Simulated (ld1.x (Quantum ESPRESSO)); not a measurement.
# An RRKJ potential for vanadium, from input to tests

Aim: build the potential from the settings below, then test how well it stands in for the atom: other configurations, scattering, ghost states and the plane-wave cutoff that it needs.

Method: ld1.x (Quantum ESPRESSO) 7.5, LDA (PW92), scalar-relativistic.

## 1. Settings

Typed settings, in words:

```
element                        : vanadium (V, Z = 23)
type                           : norm-conserving RRKJ (Kleinman–Bylander form)
frozen core                    : [Ne]
valence charge                 : 13
reference configuration        : 3s2 3p6 3d3 4s2 4p0
partial waves                  : 3s (bound): rc 1.00 bohr; 3p (bound): rc 1.30 bohr; 3d (bound): rc 1.05 bohr
occupied shells without a wave : 4s
local potential                : the d channel
core correction                : Bessel-smoothed model core inside 0.95 bohr
```

The outer shells as boxes (Hund's rule for the drawing; the calculation is spin-unpolarised):

```
[Ne] core
3s [↑↓]
3p [↑↓][↑↓][↑↓]
3d [↑ ][↑ ][↑ ][  ][  ]
4s [↑↓]
4p [  ][  ][  ]
```

## 2. Generation

The input, V.in:

```
 &input
   title='V', zed=23., rel=1, dft='PW', iswitch=3,
   config='[Ar] 3d3 4s2 4p0',
   nld=3, rlderiv=1.40, eminld=-7.0, emaxld=5.0, deld=0.02
 /
 &inputp
   pseudotype=2, tm=.false., rho0=0.001, lloc=2,
   nlcc=.true., new_core_ps=.true., rcore=0.95,
   file_pseudopw='V.UPF', file_wfcaegen='ae.wfc', file_wfcncgen='nc.wfc', file_beta='beta', file_chi='chi'
 /
3
3S  1  0   2.00   0.00  1.00  1.00  0.0
3P  2  1   6.00   0.00  1.30  1.30  0.0
3D  3  2   3.00   0.00  1.05  1.05  0.0
 &test
   configts(1)='3s2 3p6 3d3 4s2 4p0'
 /
```

Launch:

```
ld1.x < V.in > V.out
```

The output, V.out (without the banner and most projector matrices):

```text
     Program LD1 v.7.5
     --------------------------- All-electron run ----------------------------

     V
     scalar relativistic calculation

     atomic number is 23.00
     dft =PW   lsd =0 sic =0 latt =0  beta=0.20 tr2=1.0E-14
     Exchange-correlation= PW
                           (   1   4   0   0   0   0   0)
     mesh =1181 r(mesh) = 100.93793 a.u. xmin = -7.00 dx = 0.01250
     1 Ry =  13.60569312 eV, c = 137.03599908

     n l     nl                  e(Ry)          e(Ha)          e(eV)
     1 0     1S 1( 2.00)      -393.3018      -196.6509     -5351.1432
     2 0     2S 1( 2.00)       -44.1781       -22.0891      -601.0737
     2 1     2P 1( 6.00)       -36.9566       -18.4783      -502.8208
     3 0     3S 1( 2.00)        -5.1326        -2.5663       -69.8320
     3 1     3P 1( 6.00)        -3.2309        -1.6155       -43.9590
     3 2     3D 1( 3.00)        -0.3955        -0.1978        -5.3816
     4 0     4S 1( 2.00)        -0.3562        -0.1781        -4.8463
     4 1     4P 1( 0.00)        -0.1122        -0.0561        -1.5260

     final scf error:  4.4E-16 reached in  27 iterations

     Etot =   -1894.122584 Ry,    -947.061292 Ha,  -25770.850618 eV

     Ekin =    1910.642818 Ry,     955.321409 Ha,   25995.619856 eV
     Encl =   -4512.273724 Ry,   -2256.136862 Ha,  -61392.611574 eV
     Eh   =     793.757732 Ry,     396.878866 Ha,   10799.624112 eV
     Exc  =     -86.249411 Ry,     -43.124705 Ha,   -1173.483012 eV

     normalization and overlap integrals

     s(1S/1S) =  1.000000  <r> =   0.0666  <r2> =    0.0060  r(max) =   0.0435
     s(2S/2S) =  1.000000  <r> =   0.3091  <r2> =    0.1129  r(max) =   0.2565
     s(2P/2P) =  1.000000  <r> =   0.2745  <r2> =    0.0929  r(max) =   0.2074
     s(3S/3S) =  1.000000  <r> =   0.9504  <r2> =    1.0435  r(max) =   0.8204
     s(3P/3P) =  1.000000  <r> =   1.0180  <r2> =    1.2240  r(max) =   0.8411
     s(3D/3D) =  1.000000  <r> =   1.4459  <r2> =    2.8358  r(max) =   0.8843
     s(4S/4S) =  1.000000  <r> =   3.3230  <r2> =   12.7755  r(max) =   2.7237
     s(4P/4P) =  1.000000  <r> =   4.6229  <r2> =   25.2671  r(max) =   3.6310

     ------------------------ End of All-electron run ------------------------

     --------------------- Generating NC pseudopotential ---------------------

      Generating local pot.: lloc=2, matching radius rcloc =   1.0500

      Computing core charge for nlcc:

       r > 0.95 : true rho core
      Core charge pseudized with two Bessel functions
      Integrated core pseudo-charge :   2.46

      Wfc   3S  rcut= 0.990  Estimated cut-off energy=       48.56 Ry
      Using 4 Bessel functions for this wfc, rho(0) = 0.001
      This function has    0 nodes for 0 < r <    0.990

      Wfc   3P  rcut= 1.303  Estimated cut-off energy=      105.81 Ry
      This function has    0 nodes for 0 < r <    1.303

     ------------------- End of pseudopotential generation -------------------

     [... the all-electron block is printed once more ...]


     Computing logarithmic derivative in   1.39553
     Computing logarithmic derivative in   1.39553
     Computing the partial wave expansion
     R is outside the sphere for l=    0 j= 0.00
     R is outside the sphere for l=    1 j= 0.00
       no projector for channel:   2

     ---------------------- Testing the pseudopotential ----------------------

     V
     scalar relativistic calculation

     atomic number is 23.00   valence charge is 13.00
     dft =PW   lsd =0 sic =0 latt =0  beta=0.20 tr2=1.0E-14
     mesh =1181 r(mesh) = 100.93793 xmin = -7.00 dx = 0.01250

     n l     nl             e AE (Ry)        e PS (Ry)    De AE-PS (Ry)
     1 0     3S   1( 2.00)       -5.13256       -5.13260        0.00004
     2 1     3P   1( 6.00)       -3.23093       -3.23094        0.00001
     3 2     3D   1( 3.00)       -0.39554       -0.39551       -0.00003
     2 0     4S   1( 2.00)       -0.35620       -0.36300        0.00681  !
     3 1     4P   1( 0.00)       -0.11216       -0.11248        0.00032

     eps = 6.1E-15  iter = 13

     Etot =   -1894.122584 Ry,    -947.061292 Ha,  -25770.850618 eV
     Etotps =  -144.276682 Ry,     -72.138341 Ha,   -1962.984258 eV

     Ekin =      66.100799 Ry,      33.050399 Ha,     899.347180 eV
     Encl =    -336.001370 Ry,    -168.000685 Ha,   -4571.531529 eV
     Ehrt =     116.140636 Ry,      58.070318 Ha,    1580.173851 eV
     Ecxc =     -18.520563 Ry,      -9.260281 Ha,    -251.985092 eV
     (Ecc =      -1.153568 Ry,      -0.576784 Ha,     -15.695089 eV)
     Epseu=      28.003816 Ry,      14.001908 Ha,     381.011333 eV

     ---------------------- End of pseudopotential test ----------------------
```

Run time: 3.2 s. Hardware: 1 thread, shared host. (Generation and the later configuration tests together.)

All-electron and pseudo partial waves u(r) = r·R(r), from the program's wave files:

```tsv
r (bohr)	3s AE	3s PS	3p AE	3p PS
0.065	0.1883	0.0076	-0.2764	0.0165
0.130	-0.3439	0.0294	-0.5226	0.0651
0.195	-0.5966	0.0775	-0.5281	0.1423
0.260	-0.5297	0.1598	-0.3565	0.2432
0.325	-0.2741	0.2781	-0.0987	0.3610
0.390	0.0518	0.4270	0.1782	0.4881
0.455	0.3716	0.5942	0.4340	0.6165
0.520	0.6452	0.7628	0.6488	0.7384
0.585	0.8568	0.9145	0.8158	0.8468
0.650	1.0047	1.0338	0.9354	0.9361
0.715	1.0952	1.1118	1.0127	1.0026
0.780	1.1373	1.1472	1.0539	1.0442
0.845	1.1412	1.1459	1.0658	1.0611
0.910	1.1165	1.1176	1.0550	1.0556
0.975	1.0713	1.0713	1.0273	1.0309
1.040	1.0124	1.0124	0.9873	0.9915
1.105	0.9452	0.9452	0.9390	0.9420
1.170	0.8738	0.8738	0.8856	0.8869
1.235	0.8012	0.8012	0.8293	0.8295
1.300	0.7297	0.7297	0.7721	0.7721
1.365	0.6608	0.6608	0.7153	0.7153
1.430	0.5955	0.5955	0.6599	0.6599
1.495	0.5344	0.5344	0.6067	0.6067
1.560	0.4779	0.4779	0.5560	0.5560
1.625	0.4260	0.4260	0.5082	0.5082
1.690	0.3788	0.3788	0.4635	0.4635
```

## 3. Configuration tests

The input, V.test.in:

```
 &input
   title='V', zed=23., rel=1, dft='PW', iswitch=2,
   config='[Ar] 3d3 4s2 4p0'
 /
 &test
   file_pseudo='V.UPF', nconf=10,
   configts(1)='3s2 3p6 3d3 4s2 4p0',
   configts(2)='3s2 3p6 3d3 4s1 4p0',
   configts(3)='3s2 3p6 3d3 4s0 4p0',
   configts(4)='3s2 3p6 3d2 4s0 4p0',
   configts(5)='3s2 3p6 3d3 4s0 4p1',
   configts(6)='3s2 3p6 3d1 4s0 4p0',
   configts(7)='3s2 3p6 3d4 4s0 4p0',
   configts(8)='3s2 3p5 3d3 4s2 4p0',
   configts(9)='3s2 3p6 3d3 4s2 4p0', lsdts(9)=1,
   configts(10)='3s2 3p6 3d3 4s1 4p0', lsdts(10)=1
 /
```

Launch:

```
ld1.x < V.test.in > V.test.out
```

V.test.out, the pseudopotential blocks:

```text
     ---------------------- Testing the pseudopotential ----------------------

     V
     scalar relativistic calculation

     atomic number is 23.00   valence charge is 13.00
     dft =PW   lsd =0 sic =0 latt =0  beta=0.20 tr2=1.0E-14
     mesh =1181 r(mesh) = 100.93793 xmin = -7.00 dx = 0.01250

     n l     nl             e AE (Ry)        e PS (Ry)    De AE-PS (Ry)
     1 0     3S   1( 2.00)       -5.13256       -5.13260        0.00004
     2 1     3P   1( 6.00)       -3.23093       -3.23094        0.00001
     3 2     3D   1( 3.00)       -0.39554       -0.39551       -0.00003
     2 0     4S   1( 2.00)       -0.35620       -0.36300        0.00681  !
     3 1     4P   1( 0.00)       -0.11216       -0.11248        0.00032

     eps = 4.5E-15  iter = 17

     Etot =   -1894.122584 Ry,    -947.061292 Ha,  -25770.850618 eV
     Etotps =  -144.276680 Ry,     -72.138340 Ha,   -1962.984227 eV

     Ekin =      66.100801 Ry,      33.050400 Ha,     899.347213 eV
     Encl =    -336.001371 Ry,    -168.000685 Ha,   -4571.531536 eV
     Ehrt =     116.140635 Ry,      58.070318 Ha,    1580.173841 eV
     Ecxc =     -18.520563 Ry,      -9.260281 Ha,    -251.985091 eV
     (Ecc =      -1.153568 Ry,      -0.576784 Ha,     -15.695089 eV)
     Epseu=      28.003817 Ry,      14.001909 Ha,     381.011346 eV

     ---------------------- End of pseudopotential test ----------------------

     ---------------------- Testing the pseudopotential ----------------------

     V
     [...]
     n l     nl             e AE (Ry)        e PS (Ry)    De AE-PS (Ry)
     1 0     3S   1( 2.00)       -5.69700       -5.71449        0.01749  !
     2 1     3P   1( 6.00)       -3.79568       -3.81280        0.01711  !
     3 2     3D   1( 3.00)       -0.94944       -0.96710        0.01766  !
     2 0     4S   1( 1.00)       -0.82016       -0.85400        0.03384  !
     3 1     4P   1( 0.00)       -0.51546       -0.54365        0.02819  !

     eps = 4.0E-16  iter = 28

     Etot =   -1893.539440 Ry,    -946.769720 Ha,  -25762.916537 eV
     Etotps =  -143.674238 Ry,     -71.837119 Ha,   -1954.787589 eV
     dEtot_ae =       0.583144 Ry
     dEtot_ps =       0.602442 Ry,   Delta E=      -0.019298 Ry

     [...]
     ---------------------- End of pseudopotential test ----------------------

     ---------------------- Testing the pseudopotential ----------------------

     V
     [...]
     n l     nl             e AE (Ry)        e PS (Ry)    De AE-PS (Ry)
     1 0     3S   1( 2.00)       -6.35423       -6.39410        0.03987  !
     2 1     3P   1( 6.00)       -4.45221       -4.49123        0.03902  !
     3 2     3D   1( 3.00)       -1.58660       -1.62894        0.04234  !
     2 0     4S   1( 0.00)       -1.31446       -1.40617        0.09171  !
     3 1     4P   1( 0.00)       -0.95064       -1.04475        0.09411  !

     eps = 1.7E-16  iter = 12

     Etot =   -1892.470887 Ry,    -946.235444 Ha,  -25748.378139 eV
     Etotps =  -142.548393 Ry,     -71.274196 Ha,   -1939.469689 eV
     dEtot_ae =       1.651697 Ry
     dEtot_ps =       1.728287 Ry,   Delta E=      -0.076590 Ry

     [...]
     ---------------------- End of pseudopotential test ----------------------

     ---------------------- Testing the pseudopotential ----------------------

     V
     [...]
     n l     nl             e AE (Ry)        e PS (Ry)    De AE-PS (Ry)
     1 0     3S   1( 2.00)       -7.60338       -7.63979        0.03641  !
     2 1     3P   1( 6.00)       -5.67949       -5.71654        0.03705  !
     3 2     3D   1( 2.00)       -2.73547       -2.77575        0.04028  !
     2 0     4S   1( 0.00)       -2.03416       -2.16310        0.12895  !
     3 1     4P   1( 0.00)       -1.59176       -1.71794        0.12618  !

     eps = 1.8E-15  iter = 10

     Etot =   -1890.327493 Ry,    -945.163747 Ha,  -25719.215772 eV
     Etotps =  -140.363345 Ry,     -70.181673 Ha,   -1909.740602 eV
     dEtot_ae =       3.795091 Ry
     dEtot_ps =       3.913334 Ry,   Delta E=      -0.118243 Ry

     [...]
     ---------------------- End of pseudopotential test ----------------------

     ---------------------- Testing the pseudopotential ----------------------

     V
     [...]
     n l     nl             e AE (Ry)        e PS (Ry)    De AE-PS (Ry)
     1 0     3S   1( 2.00)       -5.78968       -5.80830        0.01862  !
     2 1     3P   1( 6.00)       -3.88787       -3.90606        0.01820  !
     3 2     3D   1( 3.00)       -1.03486       -1.05369        0.01884  !
     2 0     4S   1( 0.00)       -0.87285       -0.90610        0.03325  !
     3 1     4P   1( 1.00)       -0.56310       -0.58501        0.02191  !

     eps = 8.1E-15  iter = 14

     Etot =   -1893.232565 Ry,    -946.616283 Ha,  -25758.741292 eV
     Etotps =  -143.358515 Ry,     -71.679258 Ha,   -1950.491962 eV
     dEtot_ae =       0.890019 Ry
     dEtot_ps =       0.918165 Ry,   Delta E=      -0.028146 Ry

     [...]
     ---------------------- End of pseudopotential test ----------------------

     ---------------------- Testing the pseudopotential ----------------------

     V
     [...]
     n l     nl             e AE (Ry)        e PS (Ry)    De AE-PS (Ry)
     1 0     3S   1( 2.00)       -9.03346       -9.06409        0.03064  !
     2 1     3P   1( 6.00)       -7.08334       -7.11679        0.03345  !
     3 2     3D   1( 1.00)       -4.07591       -4.10976        0.03385  !
     2 0     4S   1( 0.00)       -2.85288       -3.02765        0.17477  !
     3 1     4P   1( 0.00)       -2.34041       -2.49202        0.15161  !

     eps = 8.8E-15  iter = 24

     Etot =   -1886.936356 Ry,    -943.468178 Ha,  -25673.077008 eV
     Etotps =  -136.934729 Ry,     -68.467365 Ha,   -1863.091903 eV
     dEtot_ae =       7.186228 Ry
     dEtot_ps =       7.341950 Ry,   Delta E=      -0.155723 Ry

     [...]
     ---------------------- End of pseudopotential test ----------------------

     ---------------------- Testing the pseudopotential ----------------------

     V
     [...]
     n l     nl             e AE (Ry)        e PS (Ry)    De AE-PS (Ry)
     1 0     3S   1( 2.00)       -5.35575       -5.39246        0.03670  !
     2 1     3P   1( 6.00)       -3.46724       -3.50254        0.03530  !
     3 2     3D   1( 4.00)       -0.68050       -0.71706        0.03657  !
     2 0     4S   1( 0.00)       -0.71400       -0.76860        0.05461  !
     3 1     4P   1( 0.00)       -0.43557       -0.48839        0.05282  !

     eps = 4.1E-15  iter = 15

     Etot =   -1893.581288 Ry,    -946.790644 Ha,  -25763.485913 eV
     Etotps =  -143.699305 Ry,     -71.849653 Ha,   -1955.128651 eV
     dEtot_ae =       0.541296 Ry
     dEtot_ps =       0.577374 Ry,   Delta E=      -0.036078 Ry

     [...]
     ---------------------- End of pseudopotential test ----------------------

     ---------------------- Testing the pseudopotential ----------------------

     V
     [...]
     n l     nl             e AE (Ry)        e PS (Ry)    De AE-PS (Ry)
     1 0     3S   1( 2.00)       -6.21388       -6.20907       -0.00481
     2 1     3P   1( 5.00)       -4.29228       -4.28718       -0.00510  !
     3 2     3D   1( 3.00)       -1.36648       -1.36616       -0.00032
     2 0     4S   1( 2.00)       -0.94525       -0.96674        0.02149  !
     3 1     4P   1( 0.00)       -0.60182       -0.61358        0.01176  !

     eps = 9.1E-15  iter = 12

     Etot =   -1890.382213 Ry,    -945.191107 Ha,  -25719.960276 eV
     Etotps =  -140.536693 Ry,     -70.268346 Ha,   -1912.099113 eV
     dEtot_ae =       3.740371 Ry
     dEtot_ps =       3.739987 Ry,   Delta E=       0.000384 Ry

     [...]
     ---------------------- End of pseudopotential test ----------------------

     ---------------------- Testing the pseudopotential ----------------------

     V
     [...]
     n l     nl             e AE (Ry)        e PS (Ry)    De AE-PS (Ry)
     1 0     3S   1( 1.00)       -5.19787       -5.20225        0.00438
     2 1     3P   1( 3.00)       -3.29553       -3.29853        0.00300
     3 2     3D   1( 3.00)       -0.45396       -0.45336       -0.00061
     2 0     4S   1( 1.00)       -0.37691       -0.38064        0.00373
     3 1     4P   1( 0.00)       -0.12192       -0.12037       -0.00155
     1 0     3S   2( 1.00)       -5.00097       -4.98305       -0.01792  !
     2 1     3P   2( 3.00)       -3.10270       -3.08704       -0.01566  !
     3 2     3D   2( 0.00)       -0.28793       -0.28097       -0.00696  !
     2 0     4S   2( 1.00)       -0.32584       -0.33539        0.00955  !
     3 1     4P   2( 0.00)       -0.10009       -0.10177        0.00168

     eps = 1.5E-15  iter = 17

     Etot =   -1894.247629 Ry,    -947.123815 Ha,  -25772.551940 eV
     Etotps =  -144.407250 Ry,     -72.203625 Ha,   -1964.760725 eV
     dEtot_ae =      -0.125045 Ry
     dEtot_ps =      -0.130570 Ry,   Delta E=       0.005525 Ry

     [...]
     ---------------------- End of pseudopotential test ----------------------

     ---------------------- Testing the pseudopotential ----------------------

     V
     [...]
     n l     nl             e AE (Ry)        e PS (Ry)    De AE-PS (Ry)
     1 0     3S   1( 1.00)       -5.76550       -5.78646        0.02096  !
     2 1     3P   1( 3.00)       -3.86358       -3.88285        0.01927  !
     3 2     3D   1( 3.00)       -1.01562       -1.03108        0.01545  !
     2 0     4S   1( 1.00)       -0.86384       -0.88843        0.02459  !
     3 1     4P   1( 0.00)       -0.54714       -0.56758        0.02044  !
     1 0     3S   2( 1.00)       -5.55758       -5.55491       -0.00267
     2 1     3P   2( 3.00)       -3.65777       -3.65765       -0.00012
     3 2     3D   2( 0.00)       -0.81579       -0.83060        0.01481  !
     2 0     4S   2( 0.00)       -0.72055       -0.78932        0.06877  !
     3 1     4P   2( 0.00)       -0.43833       -0.50035        0.06203  !

     eps = 4.3E-15  iter = 19

     Etot =   -1893.720459 Ry,    -946.860230 Ha,  -25765.379429 eV
     Etotps =  -143.849296 Ry,     -71.924648 Ha,   -1957.169375 eV
     dEtot_ae =       0.402125 Ry
     dEtot_ps =       0.427384 Ry,   Delta E=      -0.025259 Ry

     [...]
     ---------------------- End of pseudopotential test ----------------------
```

Excitation and ionisation energies from 3s2 3p6 3d3 4s2 4p0, with the error of the potential. Spin-polarised rows fill open shells by Hund's rule and count from the unpolarised reference.

```csv
valence configuration,charge,ΔE all-electron (eV),error AE − PS (meV)
3s2 3p6 3d3 4s1 4p0,+1,7.934,-263
3s2 3p6 3d3 4s0 4p0,+2,22.472,-1042
3s2 3p6 3d2 4s0 4p0,+3,51.635,-1609
3s2 3p6 3d3 4s0 4p1,+1,12.109,-383
3s2 3p6 3d1 4s0 4p0,+4,97.774,-2119
3s2 3p6 3d4 4s0 4p0,+1,7.365,-491
3s2 3p5 3d3 4s2 4p0,+1,50.890,+5.2
3s2 3p6 3d3 4s2 4p0 (spin-polarised),0,-1.701,+75
3s2 3p6 3d3 4s1 4p0 (spin-polarised),+1,5.471,-344
```

## 4. Does it scatter like the atom?

Taken from the files of the generation run. The phase is arctan(r·u′/u) with u = r·R, unwrapped, with energies in Ry. A pole is an energy at which the radial function vanishes at the test radius. The pseudo phase is shifted by a multiple of π to meet the all-electron one at the reference energy. Levels narrower than the energy grid can be missing from the poles. The last column is the largest difference on the grid between −1 and +1 Ry.

| channel | radius (bohr) | reference (Ry) | poles AE | poles PS | window around the reference with phases within 0.05 rad (Ry) | largest difference near zero (rad) |
| --- | --- | --- | --- | --- | --- | --- |
| s | 1.40 | -5.13 | -3.14 | -3.15, 4.40 | below 1.9 | 0.019 |
| p | 1.40 | -3.23 | -0.94 | -0.95 | the whole range | 0.002 |
| d | 1.40 | -0.40 | 2.13 | 2.16 | the whole range | 0.002 |

Phases (rad) along the scan:

```tsv
E (Ry)	s AE	s PS	p AE	p PS
-7.00	0.732	0.730	1.140	1.139
-6.48	0.325	0.322	1.084	1.084
-5.96	-0.374	-0.376	1.004	1.003
-5.44	-0.951	-0.952	0.876	0.875
-4.92	-1.242	-1.242	0.648	0.647
-4.40	-1.395	-1.395	0.212	0.211
-3.88	-1.487	-1.488	-0.447	-0.448
-3.36	-1.550	-1.551	-0.959	-0.959
-2.84	-1.595	-1.597	-1.230	-1.230
-2.32	-1.632	-1.634	-1.380	-1.380
-1.80	-1.662	-1.666	-1.473	-1.474
-1.28	-1.689	-1.694	-1.538	-1.538
-0.76	-1.713	-1.720	-1.586	-1.587
-0.24	-1.737	-1.746	-1.625	-1.626
0.28	-1.760	-1.773	-1.657	-1.659
0.80	-1.783	-1.802	-1.686	-1.688
1.32	-1.807	-1.837	-1.713	-1.715
1.84	-1.833	-1.880	-1.739	-1.742
2.36	-1.862	-1.943	-1.765	-1.769
2.88	-1.895	-2.060	-1.791	-1.797
3.40	-1.932	-2.430	-1.820	-1.827
3.92	-1.977	-4.172	-1.851	-1.860
4.44	-2.031	-4.733	-1.886	-1.899
4.96	-2.100	-4.887	-1.927	-1.945
```

## 5. Cutoff and ghost test in a Bessel basis

This step uses the generator's waves and projectors in a separate script. Basis: spherical Bessel functions vanishing at 20 bohr, q² up to the cutoff; potential fixed at the reference.

All-electron valence levels (Ry): 3s -5.1326, 4s -0.3562, 3p -3.2309, 4p -0.1122, 3d -0.3955. The lowest levels of each channel (Ry) by cutoff; the last column sums, over occupied levels, occupation times the distance from the level at 400 Ry. A positive value at high cutoff is not a bound level.

```tsv
cutoff (Ry)	s #1	s #2	p #1	p #2	d #1	f #1	Σ f·Δε (mRy)
8	-4.5713	-0.3179	-1.6967	-0.0436	0.0431	0.1083	11734.1
18	-4.6626	-0.3433	-2.8637	-0.0928	0.0340	0.1083	4471.7
30	-4.8068	-0.3479	-3.1945	-0.1098	0.0147	0.1083	2131.3
50	-5.0455	-0.3589	-3.2300	-0.1124	-0.0894	0.1083	1106.8
70	-5.1150	-0.3609	-3.2304	-0.1124	-0.2180	0.1083	575.0
110	-5.1300	-0.3614	-3.2309	-0.1124	-0.3648	0.1083	101.0
160	-5.1319	-0.3629	-3.2310	-0.1125	-0.3948	0.1083	4.1
200	-5.1325	-0.3630	-3.2310	-0.1125	-0.3954	0.1083	0.6
260	-5.1326	-0.3630	-3.2310	-0.1125	-0.3955	0.1083	0.3
400	-5.1326	-0.3630	-3.2310	-0.1125	-0.3955	0.1083	0.0
```

The sum stays within 10 mRy from 160 Ry and within 1 mRy from 200 Ry. The sum leaves out empty levels, which can need more. Ghost test: no level below the all-electron spectrum of its channel (s, p, d, f tested).

## 6. What came out

| quantity | value |
| --- | --- |
| cutoffs for 10 and 1 mRy, occupied levels | 160 Ry and 200 Ry |
| bound ghosts | none found |
| largest miss of a reference level | 93 meV (4s) |
| largest test error (AE − PS), unpolarised tests | -2119 meV, for 3s2 3p6 3d1 4s0 4p0 |
| largest phase difference near zero energy, channels read | 0.019 rad |

What this shows: Already in the reference configuration the 4s level is off by 93 meV; it has no partial wave or projector of its own. The worst unpolarised test, 3s2 3p6 3d1 4s0 4p0, is off by 2119 meV on 97.8 eV; by total energies transferability rates as poor. That test lies far up in energy; among those under 40 eV, nearer to bonding, the largest error is 1042 meV. By its cutoff, 160 Ry for the looser tolerance, it is very hard. The Bessel-basis test finds no level below the valence levels. Near zero energy the phases of the channels with partial waves agree within 0.019 rad.
